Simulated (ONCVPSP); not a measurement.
**An ONCV potential for cobalt, from input to tests**

Task: generate the file, and judge it by its errors in other configurations, its logarithmic derivatives, its ghosts and its cutoff.

Method: ONCVPSP 4.0.1.1 (patched build), PBE, scalar-relativistic.

## Step 1: Settings

Typed settings, in words:

```json
{
  "element": "cobalt (Co, Z = 27)",
  "type": "optimised norm-conserving Vanderbilt (ONCV)",
  "frozen core": "[Ne]",
  "valence charge": "17",
  "reference configuration": "3s2 3p6 3d7 4s2",
  "partial waves": "3s+4s: rc 1.15 bohr, ncon 4, nbas 7, qcut 10.3 1/bohr, 2 projectors; 3p: rc 0.80 bohr, ncon 3, nbas 6, qcut 8.4 1/bohr, 2 projectors, debl 3.6 Ha; 3d: rc 1.45 bohr, ncon 4, nbas 9, qcut 12.3 1/bohr, 2 projectors, debl 2.5 Ha",
  "local potential": "polynomial inside 0.60 bohr (lpopt 5, dvloc0 2 Ha)",
  "core correction": "polynomial model core, fcfact 0.35"
}
```

The outer shells as boxes (Hund's rule for the drawing; the calculation is spin-unpolarised):

```
[Ne] core
3s [↑↓]
3p [↑↓][↑↓][↑↓]
3d [↑↓][↑↓][↑ ][↑ ][↑ ]
4s [↑↓]
```

The nodes and maxima of the atom's own shells, from an earlier all-electron run, set the scale for the radii.

All-electron outer shells of the reference configuration (PBE, scalar-relativistic, ld1.x):

| shell | level (eV) | outermost node (bohr) | outermost maximum (bohr) |
| --- | --- | --- | --- |
| 2p | -769.94 | – | 0.17 |
| 3s | -102.40 | 0.31 | 0.66 |
| 3p | -65.64 | 0.28 | 0.68 |
| 3d | -8.20 | – | 0.66 |
| 4s | -5.47 | 0.96 | 2.32 |
| 4p | -1.28 | 1.05 | 3.25 |

## Step 2: Generating the potential

Co.dat

```
# ATOM AND REFERENCE CONFIGURATION
# atsym  z   nc   nv     iexc    psfile
  Co 27.00    3    4        4      upf
#
#   n    l    f
    1    0    2.00
    2    0    2.00
    2    1    6.00
    3    0    2.00
    3    1    6.00
    3    2    7.00
    4    0    2.00
#
# PSEUDOPOTENTIAL AND OPTIMIZATION
# lmax
    2
#
#   l,   rc,      ep,       ncon, nbas, qcut
    0    1.15    0.00    4    7   10.30
    1    0.80    0.00    3    6    8.40
    2    1.45    0.00    4    9   12.30
#
# LOCAL POTENTIAL
# lloc, lpopt,  rc(5),   dvloc0
    4    5    0.60    2.00
#
# VANDERBILT-KLEINMAN-BYLANDER PROJECTORs
# l, nproj, debl
    0    2    3.40
    1    2    3.60
    2    2    2.50
#
# MODEL CORE CHARGE
# icmod, fcfact, rcfact
    1    0.35    0.00
#
# LOG DERIVATIVE ANALYSIS
# epsh1, epsh2, depsh
   -5.00    5.00    0.04
#
# OUTPUT GRID
# rlmax, drl
    6.00    0.01
#
# TEST CONFIGURATIONS
# ncnf
    4
# nvcnf
#   n    l    f
    4
    3    0    2.00
    3    1    6.00
    3    2    7.00
    4    0    1.00
#
    4
    3    0    2.00
    3    1    6.00
    3    2    7.00
    4    0    0.00
#
    4
    3    0    2.00
    3    1    6.00
    3    2    6.00
    4    0    0.00
#
    4
    3    0    2.00
    3    1    6.00
    3    2    7.50
    4    0    1.50
#
```

On the command line:

```
$ oncvpsp.x < Co.dat > Co.out
```

What the program wrote to Co.out (without the consistency checks and plot data):

```text
ONCVPSP  (Optimized Norm-Conservinng Vanderbilt PSeudopotential)
scalar-relativistic version 4.0.1.1, modified

#   n    l    f        energy (Ha)
    1    0    2.00    -2.7904129E+02
    2    0    2.00    -3.3037771E+01
    2    1    6.00    -2.8294827E+01
    3    0    2.00    -3.7633027E+00
    3    1    6.00    -2.4121014E+00
    3    2    7.00    -3.0149814E-01
    4    0    2.00    -2.0102196E-01

Reference configufation results
  iterations    28
  all-electron total energy (Ha)   -1.39314596D+03

Begin loop to  construct optimized pseudo wave functions
and semi-local pseudopoentials for all angular momenta

Calculating optimized projector #   1

 for l=   0

    Fraction of norm inside rc  0.896046
    Optimizing pswf for qcut=  10.30 a_B^-1,  ecut=  53.08 Ha
    Residual kinetic energy error=  1.08D-05 Ha

    Energy error per electron        Cutoff
         Ha          eV             Ha
         0.01000     0.27211       30.96
         0.00100     0.02721       40.22
         0.00010     0.00272       46.95
         0.00001     0.00027       54.21

Calculating optimized projector #   2

 for l=   0

    Fraction of norm inside rc  0.030102
    Optimizing pswf for qcut=  10.30 a_B^-1,  ecut=  53.08 Ha
    Residual kinetic energy error=  4.88D-06 Ha

    Energy error per electron        Cutoff
         Ha          eV             Ha
         0.01000     0.27211       18.57
         0.00100     0.02721       33.74
         0.00010     0.00272       43.45
         0.00001     0.00027       50.67

   Wellstate for l =  1  n =  5
     eigenvalue =   1.1879
     asymptotic potential =   1.6879
     half-point radius =  3.8919

Calculating optimized projector #   1

 for l=   1

    Fraction of norm inside rc  0.539258
    Optimizing pswf for qcut=   8.39 a_B^-1,  ecut=  35.22 Ha
    Residual kinetic energy error=  1.05D-03 Ha

    Energy error per electron        Cutoff
         Ha          eV             Ha
         0.01000     0.27211       27.38
         0.00100     0.02721       35.74
         0.00010     0.00272      165.66

Calculating optimized projector #   2

 for l=   1

    Fraction of norm inside rc  0.030047
    Optimizing pswf for qcut=   8.39 a_B^-1,  ecut=  35.22 Ha
    Residual kinetic energy error=  1.63D-04 Ha

    Energy error per electron        Cutoff
         Ha          eV             Ha
         0.01000     0.27211       21.07
         0.00100     0.02721       29.08
         0.00010     0.00272       39.12
         0.00001     0.00027      138.96

   Wellstate for l =  2  n =  5
     eigenvalue =   2.1985
     asymptotic potential =   2.6985
     half-point radius =  3.3862

Calculating optimized projector #   1

 for l=   2

    Fraction of norm inside rc  0.791703
    Optimizing pswf for qcut=  12.31 a_B^-1,  ecut=  75.79 Ha
    Residual kinetic energy error=  2.70D-07 Ha

    Energy error per electron        Cutoff
         Ha          eV             Ha
         0.01000     0.27211       44.56
         0.00100     0.02721       53.27
         0.00010     0.00272       60.52
         0.00001     0.00027       66.11

Calculating optimized projector #   2

 for l=   2

    Fraction of norm inside rc  0.095914
    Optimizing pswf for qcut=  12.31 a_B^-1,  ecut=  75.79 Ha
    Residual kinetic energy error=  4.21D-07 Ha

    Energy error per electron        Cutoff
         Ha          eV             Ha
         0.01000     0.27211       43.68
         0.00100     0.02721       54.11
         0.00010     0.00272       62.11
         0.00001     0.00027       68.31

Construct Vanderbilt / Kleinmman-Bylander projectors

B matrix Hermiticity error, ll=   0
   1   2    3.6302E-04

  Orthonormal projector coefficients  2.5887E+01  3.3473E+00

B matrix Hermiticity error, ll=   1
   1   2   -3.9789E-04

  Orthonormal projector coefficients  1.5099E+01  2.5789E+00

B matrix Hermiticity error, ll=   2
   1   2   -2.2710E-04

  Orthonormal projector coefficients -5.0810E+00 -4.0634E+00

Model core correction analysis
  based on d2Exc/dn_idn_j

d2excae - all-electron derivatives

   -4.332222D-02   -4.002242D-02   -2.839346D-02   -1.504543D-03
   -4.005832D-02   -3.820937D-02   -2.765013D-02   -1.413613D-03
   -2.861244D-02   -2.788008D-02   -2.335809D-02   -1.179544D-03
   -1.783012D-03   -1.783969D-03   -1.655518D-03   -2.124555D-04

d2excps - pseudofunction derivatives with no core correction

   -4.692161D-02   -4.148294D-02   -2.997126D-02   -1.891345D-03
   -4.151953D-02   -3.940735D-02   -2.984827D-02   -1.578132D-03
   -3.019017D-02   -3.007809D-02   -2.473860D-02   -1.136458D-03
   -2.169665D-03   -1.948439D-03   -1.612403D-03   -2.355598D-04

rms 2nd derivative error    1.490889E-03

Polynomial model core charge

d2excps - pseudofunction derivatives with core correction

   -3.970526D-02   -3.831198D-02   -2.940995D-02   -1.401349D-03
   -3.834768D-02   -3.748146D-02   -2.943880D-02   -1.359391D-03
   -2.962860D-02   -2.966858D-02   -2.472363D-02   -1.090010D-03
   -1.679730D-03   -1.729681D-03   -1.565951D-03   -2.028855D-04

rms 2nd derivative error    1.365561E-03

Pseudoatom total energy -143.712744

Diagnostic tests using Vanderbilt-Kleinman-Bylander pseudopotentials
  1 or more projectors used as specified by nproj input data

   l    rcore       rmatch      e in        delta e   norm test  slope test

   0   1.1504842   1.1854154  -3.7633027  -0.0000018   1.0001919   1.0001916
   0   1.1504842   1.1854154  -0.2010220   0.0000075   1.0000685   1.0000587

   1   0.8035295   0.8279264  -2.4121014   0.0000344   1.0001913   1.0003570
   1   0.8035295   0.8279264   1.1878986   0.0001807   1.0005229   1.0005229

   2   1.4527869   1.4968967  -0.3014981  -0.0000030   1.0001001   1.0001096
   2   1.4527869   1.4968967   2.1985019   0.0000493   1.0002018   1.0002018

 Testing for bound ghosts
   n   l    E NL Schr. Eq   E Basis Diag.   E Cutoff

   1   0       -3.763305       -3.763289    143.13
   2   0       -0.201014        0.058359    143.13

   2   1       -2.412067       -2.403502    238.08

   3   2       -0.301501       -0.299019    210.10

 Testing for highly-localized positive-energy ghosts
       l    <radius>/rc     E Basis Diag.   E Cutoff

       0        0.966839       13.558103    143.13  WARNING - GHOST(+)

Test configuration 0

   n   l     f        eae           eps        diff
   1   0  2.0000 -279.04129361
   2   0  2.0000  -33.03777093
   2   1  6.0000  -28.29482653
   3   0  2.0000   -3.76330270   -3.76330454   -1.84D-06
   3   1  6.0000   -2.41210144   -2.41206704    3.44D-05
   3   2  7.0000   -0.30149814   -0.30150117   -3.02D-06
   4   0  2.0000   -0.20102196   -0.20101447    7.49D-06

    Total energies and differences
      AE_ref= -1.39314596D+03  AE_tst= -1.39314596D+03  dif=  0.00D+00
      PS_ref= -1.43712744D+02  PS_tst= -1.43712744D+02  dif=  1.73D-12
      PSP excitation error= -1.73D-12

Test configuration 1

   n   l     f        eae           eps        diff
   1   0  2.0000 -279.36759378
   2   0  2.0000  -33.35691557
   2   1  6.0000  -28.61456758
   3   0  2.0000   -4.08745788   -4.08761292   -1.55D-04
   3   1  6.0000   -2.73676600   -2.73672094    4.51D-05
   3   2  7.0000   -0.62324404   -0.62355818   -3.14D-04
   4   0  1.0000   -0.46903058   -0.46893540    9.52D-05

    Total energies and differences
      AE_ref= -1.39314596D+03  AE_tst= -1.39281409D+03  dif=  3.32D-01
      PS_ref= -1.43712744D+02  PS_tst= -1.43380888D+02  dif=  3.32D-01
      PSP excitation error=  1.18D-05

Test configuration 2

   n   l     f        eae           eps        diff
   1   0  2.0000 -279.74961545
   2   0  2.0000  -33.72818336
   2   1  6.0000  -28.98672406
   3   0  2.0000   -4.46431717   -4.46488462   -5.67D-04
   3   1  6.0000   -3.11384592   -3.11393014   -8.42D-05
   3   2  7.0000   -0.99457889   -0.99540732   -8.28D-04

    Total energies and differences
      AE_ref= -1.39314596D+03  AE_tst= -1.39219723D+03  dif=  9.49D-01
      PS_ref= -1.43712744D+02  PS_tst= -1.42764136D+02  dif=  9.49D-01
      PSP excitation error=  1.16D-04

Test configuration 3

   n   l     f        eae           eps        diff
   1   0  2.0000 -280.48161099
   2   0  2.0000  -34.48219464
   2   1  6.0000  -29.73874515
   3   0  2.0000   -5.17238321   -5.17301937   -6.36D-04
   3   1  6.0000   -3.81319088   -3.81331687   -1.26D-04
   3   2  6.0000   -1.65982375   -1.65758679    2.24D-03

    Total energies and differences
      AE_ref= -1.39314596D+03  AE_tst= -1.39087905D+03  dif=  2.27D+00
      PS_ref= -1.43712744D+02  PS_tst= -1.41446158D+02  dif=  2.27D+00
      PSP excitation error=  3.25D-04

Test configuration 4

   n   l     f        eae           eps        diff
   1   0  2.0000 -278.94652011
   2   0  2.0000  -32.93115435
   2   1  6.0000  -28.18933915
   3   0  2.0000   -3.66790455   -3.66784780    5.68D-05
   3   1  6.0000   -2.31946675   -2.31913359    3.33D-04
   3   2  7.5000   -0.22212581   -0.22249485   -3.69D-04
   4   0  1.5000   -0.17973602   -0.17957251    1.64D-04

    Total energies and differences
      AE_ref= -1.39314596D+03  AE_tst= -1.39318126D+03  dif= -3.53D-02
      PS_ref= -1.43712744D+02  PS_tst= -1.43748184D+02  dif= -3.54D-02
      PSP excitation error=  1.40D-04
```

Wall time 5.1 s (1 thread of Neoverse-N1, shared host).

All-electron and pseudo partial waves u(r) = r·R(r), from the program's wave files:

```csv
r (bohr),3p AE,3p PS,3d AE,3d PS
0.072,-0.4352,0.0357,0.0379,0.0052
0.145,-0.6206,0.1400,0.1781,0.0402
0.217,-0.3822,0.2971,0.3655,0.1239
0.290,0.0366,0.4896,0.5514,0.2625
0.362,0.4482,0.6869,0.7039,0.4390
0.435,0.7819,0.8707,0.8188,0.6331
0.507,1.0081,1.0189,0.8944,0.8102
0.580,1.1392,1.1246,0.9371,0.9498
0.652,1.1904,1.1789,0.9524,1.0341
0.725,1.1843,1.1814,0.9476,1.0638
0.798,1.1385,1.1383,0.9283,1.0468
0.870,1.0689,1.0687,0.8996,0.9990
0.942,0.9861,0.9860,0.8648,0.9361
1.015,0.8965,0.8963,0.8260,0.8696
1.088,0.8064,0.8063,0.7854,0.8079
1.160,0.7205,0.7204,0.7449,0.7544
1.232,0.6397,0.6396,0.7048,0.7078
1.305,0.5640,0.5639,0.6651,0.6657
1.378,0.4950,0.4949,0.6269,0.6269
1.450,0.4338,0.4337,0.5908,0.5908
1.522,0.3790,0.3790,0.5565,0.5564
1.595,0.3297,0.3297,0.5235,0.5234
1.668,0.2862,0.2862,0.4923,0.4923
1.740,0.2485,0.2485,0.4633,0.4633
1.812,0.2154,0.2154,0.4360,0.4360
1.885,0.1862,0.1861,0.4101,0.4100
```

Densities times 4π (e/bohr³); a dash where the program caps the true core:

```csv
r (bohr),pseudo valence,true core,model core
0.072,9.584,–,419.3
0.217,22.48,–,293.9
0.362,41.63,82.96,78.04
0.507,51.24,7.977,7.977
0.652,44.17,0.7178,0.7178
0.798,28.47,0.06183,0.06183
0.942,15.65,0.005547,0.005547
1.088,8.173,0.0004867,0.0004867
1.232,4.449,4.479e-05,4.479e-05
1.378,2.549,4.018e-06,4.018e-06
1.522,1.566,3.611e-07,3.611e-07
1.668,1.016,0,0
1.812,0.7038,0,0
```

## Step 3: The configuration tests of the same run

The tests as a table, with energies relative to 3s2 3p6 3d7 4s2.

| valence configuration | charge | ΔE all-electron (eV) | error AE − PS (meV) |
| --- | --- | --- | --- |
| 3s2 3p6 3d7 4s1 | +1 | 9.031 | +0.3 |
| 3s2 3p6 3d7 4s0 | +2 | 25.816 | +3.2 |
| 3s2 3p6 3d6 4s0 | +3 | 61.686 | +8.8 |
| 3s2 3p6 3d7.5 4s1.5 | 0 | -0.961 | +3.8 |

## Step 4: Logarithmic derivatives

Taken from the files of the generation run. The phase is arctan(r·R′/R) of the radial function R, unwrapped, with energies in Ha. A pole is an energy at which the radial function vanishes at the test radius. The pseudo phase is shifted by a multiple of π to meet the all-electron one at the reference energy. Levels narrower than the energy grid can be missing from the poles. The last column is the largest difference on the grid between −0.5 and +0.5 Ha.

| channel | radius (bohr) | reference (Ha) | poles AE | poles PS | window around the reference with phases within 0.05 rad (Ha) | largest difference near zero (rad) |
| --- | --- | --- | --- | --- | --- | --- |
| s | 1.16 | -0.20 | -2.50 | -2.50 | the whole range | 0.000 |
| p | 0.81 | -2.41 | 4.85 | 4.84 | the whole range | 0.000 |
| d | 1.47 | -0.30 | 0.32 | 0.32 | the whole range | 0.000 |

Phases (rad) along the scan:

```csv
E (Ha),p AE,p PS,d AE,d PS
-4.96,-0.219,-0.219,1.296,1.296
-4.48,-0.418,-0.418,1.277,1.277
-4.00,-0.600,-0.600,1.254,1.254
-3.52,-0.757,-0.757,1.224,1.224
-3.04,-0.888,-0.888,1.184,1.184
-2.56,-0.996,-0.996,1.127,1.127
-2.08,-1.084,-1.084,1.038,1.037
-1.60,-1.157,-1.157,0.872,0.871
-1.12,-1.219,-1.219,0.464,0.464
-0.64,-1.270,-1.270,-0.560,-0.560
-0.16,-1.315,-1.315,-1.290,-1.290
0.32,-1.353,-1.353,-1.571,-1.571
0.80,-1.387,-1.387,-1.734,-1.734
1.28,-1.417,-1.417,-1.877,-1.877
1.76,-1.443,-1.443,-2.054,-2.054
2.24,-1.468,-1.468,-2.335,-2.335
2.72,-1.490,-1.490,-2.853,-2.853
3.20,-1.510,-1.510,-3.547,-3.548
3.68,-1.529,-1.529,-4.015,-4.015
4.16,-1.547,-1.547,-4.257,-4.258
4.64,-1.564,-1.564,-4.394,-4.395
```

## Step 5: Convergence and ghost test

Read off the output, the cutoffs (Ha) at which the residual kinetic energy of the hardest occupied pseudo-wave falls to 1 and 0.1 mHa per electron: 53 Ha and 166 Ha.

The program's own ghost test: no bound ghost flagged; GHOST(+) flagged for s at 368.9 eV.

Cutoff (Ha) at which the first wave of each channel reaches a given error (Ha per electron):

```csv
error,s,p,d
1.0e-02,31.0,27.4,44.6
3.2e-03,36.1,30.9,49.2
1.0e-03,40.2,35.7,53.3
3.2e-04,43.8,93.5,57.1
1.0e-04,47.0,165.7,60.5
3.2e-05,49.9,220.3,63.3
```

## Step 6: What came out

```
                                                quantity                          value
  cutoffs for 1 and 0.1 mHa per electron, occupied waves               53 Ha and 166 Ha
                                            bound ghosts                     none found
                                          GHOST(+) flags                    s at 369 eV
                            largest test error (AE − PS)  +8.8 meV, for 3s2 3p6 3d6 4s0
largest phase difference near zero energy, channels read                      0.000 rad
 rms error of d²Exc/dn², without and with the model core              1.49 and 1.37 mHa
```

By total energies transferability is good: the largest error is 8.8 meV on 61.7 eV, for 3s2 3p6 3d6 4s0. The potential is hard: the looser tolerance needs 53 Ha. The tighter tolerance needs 166 Ha, and converged work needs a cutoff nearer that. At the looser tolerance the 3d wave is the slowest; 3s needs 40 Ha. The program's ghost test flags no bound state. Near zero energy the phases of the channels with partial waves agree within 0.001 rad. The program also flags highly localised states, GHOST(+) (s). All of this concerns the isolated atom, not yet a solid.
